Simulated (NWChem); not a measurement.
Species: bromotrifluoromethane (CBrF$_{3}$); SMILES FC(F)(F)Br

Program: NWChem. Pople sets run with spherical d functions. This build's default masses of Se (78.918 u) and Br (79.917 u) are each other's, which moves their modes by up to 0.6 %. Each level has its own optimisation. Computed dipoles belong to the equilibrium geometry; the measured one is vibrationally averaged.

Measured dipole moment: 0.64 D (NIST CCCBDB, as tabulated in the package chemicals).

```csv
level,dipole moment (D),computed − measured
Hartree-Fock/STO-3G,0.30,-0.34
Hartree-Fock/3-21G,0.88,+0.24
Hartree-Fock/6-31G*,0.43,-0.21
B3LYP/6-31G*,0.04,-0.60
"LDA (Slater exchange, VWN5)/def2-SVP",0.14,-0.50
PBE/def2-SVP,0.14,-0.50
BLYP/def2-SVP,0.20,-0.44
PBE0/def2-SVP,0.30,-0.34
```
